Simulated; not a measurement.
# ThGe2 (AlB2 type): the equilibrium volume, part 4 of 4

Aim: the volume at which the pressure of ThGe2 (AlB2 type) vanishes. The start comes from a prototype table, not from a measured structure.

DFT PBEsol, scalar-relativistic, plane waves, PAW. The steps go on from the part before.

## (8) Volume 22.015 Å³/atom, shape and atoms relaxed (PBEsol, 6×6×4 mesh)

input.yaml reads:

```yaml
crystal:
  lattice:
    - [4.388454454, -1.0e-10, 0.0]
    - [-2.1942272269, 3.8005130405, 0.0]
    - [0.0, 0.0, 3.9598602255]
  atoms:
    - { symbol: Th, position: [0.0, 0.0, 0.0] }
    - { symbol: Ge, position: [0.3333333333, 0.6666666667, 0.5] }
    - { symbol: Ge, position: [0.6666666667, 0.3333333333, 0.5] }
basis:
  ecutwfc: 420
  ecutrho_ratio: 4
kpoints:
  mp_grid: { grid: [6, 6, 4] }
hamiltonian:
  xc: pbesol
scf:
  occupations: { method: gaussian, width: 0.05 }
output:
  forces: true
  stress: true
  eigenvalues: true
relax:
  f_tol: 0.01
  max_steps: 40
  cell: { stress_tol: 0.1, fix: [volume] }
```

Launch:

```bash
> dft run input.yaml --threads 4 --pin off --max-ram 8192MiB --backend cpu --events-out ev --progress --plain --runs-dir out
```

Standard output, shortened:

```text
Warning: RAYON_NUM_THREADS=4 ignored (pool sized by the plan → 4); use --threads N
[...]
Pseudopotentials: kind: paw
Pseudopotential: Th, paw, valence charge 12, recommended cutoff 420 eV (normal), Th.paw
Pseudopotential: Ge, paw, valence charge 14, recommended cutoff 420 eV (normal), Ge.paw
Functional definition: PBEsol
[...]
Crystal: 3 atoms, lattice volume = 66.044 Å³
[...]
  cell:  # Å, volume = 66.0440 Å³
    - [4.383686779412848, -1.0761794526625391e-10, 8.831568304619491e-20]
    - [-2.1918433896132243, 3.7963841132593266, -4.4157841521218356e-20]
    - [7.969041589726866e-20, 1.5093817786516442e-33, 3.9684783555328607]
  atoms:
    - { symbol: Th, position: [-3.0011887353745305e-35, -1.1261227827756288e-35, 1.448908652612274e-70] }
    - { symbol: Ge, position: [0.3333333333333335, 0.6666666666666667, 0.5] }
    - { symbol: Ge, position: [0.6666666666666667, 0.3333333333333333, 0.5] }
```

Run time: 2 s. Hardware: 4 threads of Intel Xeon Platinum 8559C (Emerald Rapids), shared host; peak memory 0.47 GiB.

The steps of the relaxation:

```
step  energy from step 1 (meV/atom)  largest force component (eV/Å)  pressure (GPa)  volume (Å³/atom)
   1                            0.0                           0.000            0.30            22.015
   2                            0.0                           0.000            0.32            22.015
   3                           -0.1                           0.000            0.31            22.015
   4                           -0.1                           0.000            0.31            22.015
```

Step 1 is the start. Step 4 repeats the geometry before it on a plane-wave basis chosen anew for the final cell, which leaves the energy as it was.

Result: volume 22.015 Å³/atom, pressure 0.31 GPa, a metal on this mesh.

## (9) The same volume on a finer mesh, shape and atoms relaxed

input.yaml, as its differences from that of step 8:

```diff
@@ -2,5 +2,5 @@
   lattice:
-    - [4.388454454, -1.0e-10, 0.0]
-    - [-2.1942272269, 3.8005130405, 0.0]
-    - [0.0, 0.0, 3.9598602255]
+    - [4.3836867794, -1.0e-10, 0.0]
+    - [-2.1918433896, 3.7963841133, 0.0]
+    - [0.0, 0.0, 3.9684783555]
   atoms:
@@ -13,3 +13,3 @@
 kpoints:
-  mp_grid: { grid: [6, 6, 4] }
+  mp_grid: { grid: [10, 10, 8] }
 hamiltonian:
```

Launch:

```bash
> dft run input.yaml --threads 4 --pin off --max-ram 8192MiB --backend cpu --events-out ev --progress --plain --runs-dir out
```

Standard output, shortened:

```text
Warning: RAYON_NUM_THREADS=4 ignored (pool sized by the plan → 4); use --threads N
[...]
[... 4 set-up lines as earlier in the session ...]
[...]
Crystal: 3 atoms, lattice volume = 66.044 Å³
[...]
  F+E_penalty+E_count = -21564.81831452 eV   max|allowed force component| = 7.401e-17 eV/Å   (the final SCF, on the basis selected at the relaxed cell)
  cell:  # Å, volume = 66.0440 Å³
    - [4.383686779432106, -1.0773497992809729e-10, 0.0]
    - [-2.191843389622752, 3.7963841132760625, 0.0]
    - [0.0, 0.0, 3.9684783555]
  atoms:
    - { symbol: Th, position: [0.0, 0.0, 0.0] }
    - { symbol: Ge, position: [0.33333333333333337, 0.6666666666666665, 0.4999999999999999] }
    - { symbol: Ge, position: [0.6666666666666666, 0.3333333333333333, 0.4999999999999999] }
```

Run time: 2.7 s. Hardware: 4 threads of Intel Xeon Platinum 8559C (Emerald Rapids), shared host; peak memory 0.52 GiB.

Step by step:

```
step  energy from step 1 (meV/atom)  largest force component (eV/Å)  pressure (GPa)  volume (Å³/atom)
   1                            0.0                           0.000            0.35            22.015
   2                            0.0                           0.000            0.35            22.015
```

Step 1 is the start. Step 2 repeats the geometry before it on a plane-wave basis chosen anew for the final cell, which leaves the energy as it was.

Read off: volume 22.015 Å³/atom, pressure 0.35 GPa, a metal on this mesh.

## (10) Next volume: 22.103 Å³/atom, shape and atoms relaxed

input.yaml, as its differences from that of step 9:

```diff
@@ -2,5 +2,5 @@
   lattice:
-    - [4.3836867794, -1.0e-10, 0.0]
-    - [-2.1918433896, 3.7963841133, 0.0]
-    - [0.0, 0.0, 3.9684783555]
+    - [4.3895239192, -1.0e-10, 0.0]
+    - [-2.1947619595, 3.8014392246, 0.0]
+    - [0.0, 0.0, 3.9737626205]
   atoms:
```

Launch:

```bash
> dft run input.yaml --threads 4 --pin off --max-ram 8192MiB --backend cpu --events-out ev --progress --plain --runs-dir out
```

Standard output, shortened:

```text
Warning: RAYON_NUM_THREADS=4 ignored (pool sized by the plan → 4); use --threads N
[...]
[... 4 set-up lines as earlier in the session ...]
[...]
Crystal: 3 atoms, lattice volume = 66.308 Å³
[...]
  F+E_penalty+E_count = -21564.81857969 eV   max|allowed force component| = 2.961e-16 eV/Å   (the final SCF, on the basis selected at the relaxed cell)
  cell:  # Å, volume = 66.3082 Å³
    - [4.389523919201945, -1.0773497431522598e-10, 0.0]
    - [-2.1947619595076713, 3.8014392246021833, 0.0]
    - [0.0, 0.0, 3.9737626205]
  atoms:
    - { symbol: Th, position: [0.0, 0.0, 0.0] }
    - { symbol: Ge, position: [0.33333333333333337, 0.6666666666666666, 0.5000000000000001] }
    - { symbol: Ge, position: [0.6666666666666667, 0.3333333333333333, 0.5000000000000001] }
```

It took 2.5 s on 4 threads of Intel Xeon Platinum 8559C (Emerald Rapids), shared host; peak memory 0.51 GiB.

The steps of the relaxation:

```
step  energy from step 1 (meV/atom)  largest force component (eV/Å)  pressure (GPa)  volume (Å³/atom)
   1                            0.0                           0.000           -0.03            22.103
   2                            0.0                           0.000           -0.03            22.103
```

Step 1 is the start. Step 2 repeats the geometry before it on a plane-wave basis chosen anew for the final cell, which leaves the energy as it was.

Read off: volume 22.103 Å³/atom, pressure -0.03 GPa, no gap.

## (11) Pressure against volume so far

```
step   level     mesh       relaxed  volume (Å³/atom)  pressure (GPa)
   2  PBEsol    6×6×4       nothing            27.686          -11.99
   3  PBEsol    6×6×4  shape, atoms            27.686          -12.81
   4  PBEsol    6×6×4  shape, atoms            26.302          -10.86
   5  PBEsol    6×6×4  shape, atoms            24.987           -8.34
   6  PBEsol    6×6×4  shape, atoms            23.738           -5.44
   7  PBEsol    6×6×4  shape, atoms            22.551           -1.94
   8  PBEsol    6×6×4  shape, atoms            22.015            0.31
   9  PBEsol  10×10×8  shape, atoms            22.015            0.35
  10  PBEsol  10×10×8  shape, atoms            22.103           -0.03
```

The cell before and after:

| cell as typed | before | after | change |
| --- | --- | --- | --- |
| a (Å) | 4.458 | 4.390 | -1.5 % |
| b (Å) | 4.458 | 4.390 | -1.5 % |
| c (Å) | 4.827 | 3.974 | -17.7 % |
| volume (Å³/atom) | 27.686 | 22.103 | -20.2 % |
| shortest distance (Å) | 2.574 | 2.534 | -1.5 % |
| space group | P6/mmm | P6/mmm | same |

## (12) Results

What follows sums up all 4 parts. Changes of volume or cell count from the first structure of part 1.

| quantity | value |
| --- | --- |
| volume | 22.103 Å³/atom |
| pressure | -0.03 GPa |
| conventional cell | a = 4.390 Å, b = 4.390 Å, c = 3.974 Å, α = 90.00°, β = 90.00°, γ = 120.00° |
| gap on the mesh | none (metal) |

What this shows: From the first run shown, the volume went from 27.69 to 22.10 Å³/atom (-20.2 %) in 9 runs, where the pressure is zero within 0.03 GPa. Relaxing shape and atoms at fixed volume gained 111 meV/atom in step 3. Spin–orbit coupling is left out, though the cell holds Th; in elements this heavy it can shift levels and gaps by tenths of an eV.
